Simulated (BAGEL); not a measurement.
# Si2H2F3 (SMILES F[Si](F)(F)[SiH2]): UHF/3-21G (density fitting with qzvpp-jkfit)

What is the energy change on altering one bond length of Si2H2F3 at UHF/3-21G (density fitting with qzvpp-jkfit)? 

The calculation is run with BAGEL 1.2.2.

1 further run of the same task is left out (set aside as unsound or not needed). Runs told in other sessions of the task aren't counted.

### 1 The molecule

Si2H2F3: 7 atoms, total charge 0, spin state doublet. As SMILES, `F[Si](F)(F)[SiH2]`. Geometry: relaxed at PBE0-D4/def2-TZVP.

Bond lengths: F1–Si2 1.580 Å, Si2–F3 1.581 Å, Si2–F4 1.580 Å, Si2–Si5 2.311 Å, Si5–H6 1.484 Å, Si5–H7 1.484 Å. Angles: F1–Si2–F3 106.6°, F1–Si2–F4 107.6°, F1–Si2–Si5 110.4°, F3–Si2–F4 106.6°, F3–Si2–Si5 114.8°, F4–Si2–Si5 110.4°, Si2–Si5–H6 113.2°, Si2–Si5–H7 113.2°, H6–Si5–H7 112.2°.

### 2 The energy at UHF/3-21G (density fitting with qzvpp-jkfit)

The input, hf.json:

```json
{ "bagel": [

{
  "title": "molecule",
  "basis": "3-21g",
  "df_basis": "qzvpp-jkfit",
  "angstrom": true,
  "geometry": [
    { "atom": "F", "xyz": [       0.541000,      -1.122900,       1.740900 ] },
    { "atom": "Si", "xyz": [       0.348100,      -0.838500,       0.198300 ] },
    { "atom": "F", "xyz": [      -0.739700,      -1.863500,      -0.318400 ] },
    { "atom": "F", "xyz": [       1.701000,      -1.209700,      -0.529600 ] },
    { "atom": "Si", "xyz": [      -0.171300,       1.385900,      -0.152100 ] },
    { "atom": "H", "xyz": [      -1.367400,       1.832600,       0.604300 ] },
    { "atom": "H", "xyz": [      -0.250400,       1.748100,      -1.589000 ] }
  ]
},

{ "title": "uhf", "nopen": 1 },

{ "title": "print", "file": "orbitals.molden", "orbitals": true }

]}
```

Run with:

```bash
BAGEL_NUM_THREADS=1 BAGEL hf.json > hf.out
```

Log:

```text
* using 1 threads per process

  ===============================================================
  ===============================================================

  *** Geometry ***

  { "atom" : "F", "xyz" : [      1.022342,     -2.121973,      3.289824 ] },
  { "atom" : "Si", "xyz" : [      0.657814,     -1.584535,      0.374733 ] },
  { "atom" : "F", "xyz" : [     -1.397830,     -3.521505,     -0.601689 ] },
  { "atom" : "F", "xyz" : [      3.214424,     -2.286002,     -1.000799 ] },
  { "atom" : "Si", "xyz" : [     -0.323710,      2.618971,     -0.287427 ] },
  { "atom" : "H", "xyz" : [     -2.584012,      3.463112,      1.141961 ] },
  { "atom" : "H", "xyz" : [     -0.473187,      3.303430,     -3.002775 ] },

  Number of auxiliary basis functions:      523

  Since a DF basis is specified, we compute 2- and 3-index integrals:
    o Being stored without compression. Storage requirement is 0.014 GB

  Number of basis functions:       57
  Number of electrons      :       57

    * METHOD: MOLECULE                             0.15

  *** Open-shell HF ***

  === Nuclear Repulsion ===
   305.6029194369

      * DIIS with orbital gradients will be used.

  === UHF iteration (3-21g) ===
      0       -872.59770600          0.05487532           0.08
      1       -872.76200538          0.03128129           0.07
      2       -872.80207750          0.01695083           0.07
      3       -872.81799053          0.00076339           0.07
      4       -872.81827036          0.00016528           0.07
      5       -872.81832356          0.00005785           0.07
      6       -872.81834307          0.00002350           0.07
      7       -872.81834820          0.00001324           0.07
      8       -872.81835054          0.00000653           0.07
      9       -872.81835124          0.00000281           0.07
     10       -872.81835130          0.00000145           0.07
     11       -872.81835130          0.00000059           0.07
     12       -872.81835131          0.00000024           0.07
     13       -872.81835131          0.00000011           0.07
     14       -872.81835131          0.00000006           0.07
     15       -872.81835131          0.00000003           0.07
     16       -872.81835131          0.00000002           0.07
     17       -872.81835131          0.00000001           0.07
     18       -872.81835131          0.00000001           0.08
    * SCF iteration converged.

    * S^2 (UHF) is 0.7578

    * Permanent dipole moment:
           (    0.225324,    -1.023939,     0.154172) a.u.

    * METHOD: UHF                                  1.46

    * METHOD: PRINT                                0.00

  ===============================================================
```

Run time: 1.8 s. Hardware: 1 thread of Intel Xeon 6975P-C (Granite Rapids), shared host; peak memory 0.1 GiB.

### 3 The distorted shape

The input, hf.json:

```json
{ "bagel": [

{
  "title": "molecule",
  "basis": "3-21g",
  "df_basis": "qzvpp-jkfit",
  "angstrom": "true",
  "geometry": [
    { "atom": "F", "xyz": [       0.338039,      -1.067213,       1.850099 ] },
    { "atom": "Si", "xyz": [       0.145139,      -0.782813,       0.307499 ] },
    { "atom": "F", "xyz": [      -0.942661,      -1.807813,      -0.209201 ] },
    { "atom": "F", "xyz": [       1.701000,      -1.209700,      -0.529600 ] },
    { "atom": "Si", "xyz": [      -0.374261,       1.441587,      -0.042901 ] },
    { "atom": "H", "xyz": [      -1.570361,       1.888287,       0.713499 ] },
    { "atom": "H", "xyz": [      -0.453361,       1.803787,      -1.479801 ] }
  ]
},

{
  "title": "uhf",
  "nopen": 1
},

{
  "title": "print",
  "file": "orbitals.molden",
  "orbitals": "true"
}

]}
```

Run with:

```bash
BAGEL_NUM_THREADS=1 BAGEL hf.json > hf.out
```

Log:

```text
* using 1 threads per process

  ===============================================================
  ===============================================================

  *** Geometry ***

  { "atom" : "F", "xyz" : [      0.638801,     -2.016740,      3.496180 ] },
  { "atom" : "Si", "xyz" : [      0.274273,     -1.479302,      0.581089 ] },
  { "atom" : "F", "xyz" : [     -1.781371,     -3.416271,     -0.395333 ] },
  { "atom" : "F", "xyz" : [      3.214424,     -2.286002,     -1.000799 ] },
  { "atom" : "Si", "xyz" : [     -0.707251,      2.724205,     -0.081071 ] },
  { "atom" : "H", "xyz" : [     -2.967552,      3.568345,      1.348318 ] },
  { "atom" : "H", "xyz" : [     -0.856728,      3.408663,     -2.796419 ] },

  Number of auxiliary basis functions:      523

  Since a DF basis is specified, we compute 2- and 3-index integrals:
    o Being stored without compression. Storage requirement is 0.014 GB

  Number of basis functions:       57
  Number of electrons      :       57

    * METHOD: MOLECULE                             0.15

  *** Open-shell HF ***

  === Nuclear Repulsion ===
   296.5267314700

      * DIIS with orbital gradients will be used.

  === UHF iteration (3-21g) ===
      0       -872.53929053          0.05817264           0.08
      1       -872.72129549          0.03493731           0.07
      2       -872.77089519          0.02002332           0.07
      3       -872.79350741          0.00103216           0.07
      4       -872.79386694          0.00042925           0.07
      5       -872.79393503          0.00011865           0.07
      6       -872.79396554          0.00003712           0.07
      7       -872.79397695          0.00001747           0.07
      8       -872.79398059          0.00000984           0.07
      9       -872.79398201          0.00000332           0.07
     10       -872.79398207          0.00000123           0.07
     11       -872.79398207          0.00000063           0.07
     12       -872.79398207          0.00000035           0.07
     13       -872.79398207          0.00000016           0.07
     14       -872.79398207          0.00000008           0.08
     15       -872.79398207          0.00000005           0.07
     16       -872.79398207          0.00000003           0.07
     17       -872.79398207          0.00000001           0.07
     18       -872.79398207          0.00000001           0.07
    * SCF iteration converged.

    * S^2 (UHF) is 0.7580

    * Permanent dipole moment:
           (    0.511728,    -1.183729,     0.026784) a.u.

    * METHOD: UHF                                  1.48

    * METHOD: PRINT                                0.00

  ===============================================================
```

Wall time 1.8 s (1 thread of Intel Xeon 6975P-C (Granite Rapids), shared host); peak memory 0.1 GiB.

### 4 Results

Level: UHF/3-21G (density fitting with qzvpp-jkfit).

| quantity | value |
| --- | --- |
| first shape: total energy | -872.81835 Eh |
| first shape: dipole moment | 2.69 D |
| first shape: ⟨S²⟩ | 0.758 |
| distorted shape: total energy | -872.79398 Eh |
| distorted shape: dipole moment | 3.28 D |
| distorted shape: ⟨S²⟩ | 0.758 |
| energy change with the Si2–F4 bond stretched from 1.580 to 1.818 Å | 0.663 eV |

What this shows: With the Si2–F4 bond stretched from 1.580 to 1.818 Å the energy rises by 0.66 eV (15.3 kcal/mol). The first shape isn't relaxed at this level, so the change isn't measured from a minimum.
